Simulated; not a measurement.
## AsH3O, SMILES O[AsH2]: a saddle search for pyramidal inversion

Computed with the Python package of the program (0.2.0).

Input file `ash3o.xyz`:
```text
5

O     0.18820   -0.93940    0.69770
As   -0.07010    0.11810   -0.83380
H     1.08240   -1.05190    0.73430
H    -1.50690    0.37720   -0.53540
H     0.35640    1.42220   -0.10430
```

`ash3o.py`
```python
"""Inversion barrier of AsH3O: minimum and transition state."""

import itertools

import dft as az
from ase.data import atomic_numbers, covalent_radii
import numpy as np

molecule = az.Crystal.molecule_from_extxyz("ash3o.xyz")

base = (
    molecule.calculation()
    .basis(gaussian="def2-TZVP")
    .functional("b3lyp")
)
symbols = [site.symbol for site in molecule.cartesian_sites]
start = np.array([site.position_ang for site in molecule.cartesian_sites], dtype=float)
rep = base.relax(force_tolerance=0.005).run(threads=1).report
end = np.array(rep["positions_ang"])

# start with the apex atom pushed most of the way into the plane of its neighbours
a, b, d = end[[0, 3, 4]]
normal = np.cross(b - a, d - a)
normal /= np.linalg.norm(normal)
flat = end.copy()
flat[1] -= 0.8 * ((end[1] - a) @ normal) * normal
guess = np.zeros_like(flat)
guess[1] = normal
near = az.Crystal.molecule()
for symbol, place in zip(symbols, flat):
    near = near.atom(symbol, place.tolist())
search = (
    near.calculation()
    .basis(gaussian="def2-TZVP")
    .functional("b3lyp")
    .saddle(mode_guess=guess.tolist(), force_tolerance=0.01, max_steps=40)
)
steps = []
top = search.session().plan().execute(on_event=lambda e: steps.append(e["data"]) if e["event"] == "saddle_step" else None).report
for s in steps:
    print(f"step {s['step']:2d}  E = {s['lagrangian_ev']:.5f} eV  force {s['allowed_force_max_ev_ang']:.4f} eV/A  curvature {s['curvature_ev_ang2']:.3f} eV/A^2")
print(f"minimum {rep['free_energy_ev']:.5f} eV, saddle {top['free_energy_ev']:.5f} eV")
print(f"electronic barrier {96.485332 * (top['free_energy_ev'] - rep['free_energy_ev']):.2f} kJ/mol")
saddle = np.array(top["positions_ang"])
# pairs closer than 1.2 times the sum of covalent radii, before or after
radius = [covalent_radii[atomic_numbers[s]] for s in symbols]
span = lambda where, i, j: np.linalg.norm(where[i] - where[j])
bonded = [(i, j) for i, j in itertools.combinations(range(len(symbols)), 2) if min(span(end, i, j), span(saddle, i, j)) < 1.2 * (radius[i] + radius[j])]
print("pair        before    after (A)")
for i, j in bonded:
    print(f"{symbols[i]}{i}-{symbols[j]}{j}".ljust(10), f"{span(end, i, j):8.4f} {span(saddle, i, j):8.4f}")
```

```console
$ python ash3o.py
step  1  E = -62935.33136 eV  force 6.8024 eV/A  curvature -34.951 eV/A^2
step  2  E = -62936.42421 eV  force 3.1590 eV/A  curvature -32.069 eV/A^2
step  3  E = -62936.87228 eV  force 1.1654 eV/A  curvature -27.007 eV/A^2
step  4  E = -62936.90969 eV  force 0.7300 eV/A  curvature -25.920 eV/A^2
step  5  E = -62936.92609 eV  force 0.0868 eV/A  curvature -25.848 eV/A^2
step  6  E = -62936.92613 eV  force 0.0274 eV/A  curvature -25.896 eV/A^2
step  7  E = -62936.92622 eV  force 0.0110 eV/A  curvature -25.912 eV/A^2
step  8  E = -62936.92623 eV  force 0.0018 eV/A  curvature -25.942 eV/A^2
minimum -62939.25402 eV, saddle -62936.92643 eV
electronic barrier 224.58 kJ/mol
pair        before    after (A)
O0-As1       1.8186   1.7854
O0-H2        0.9629   0.9636
As1-H3       1.5312   1.4705
As1-H4       1.5312   1.4705
```

What to keep in mind:
- The settings weren't tested for convergence.
- The energies are electronic: no zero-point or thermal terms, and the basis set is short of its limit. No separate frequency run checks the order of the saddle point.
- b3lyp holds the VWN-RPA fit, as in Gaussian; the form of ORCA and Turbomole is b3lyp5.
- Run time: 63 s on 1 thread of Intel(R) Xeon(R) 6975P-C (Granite Rapids) (shared host), peak memory 0.24 GiB.
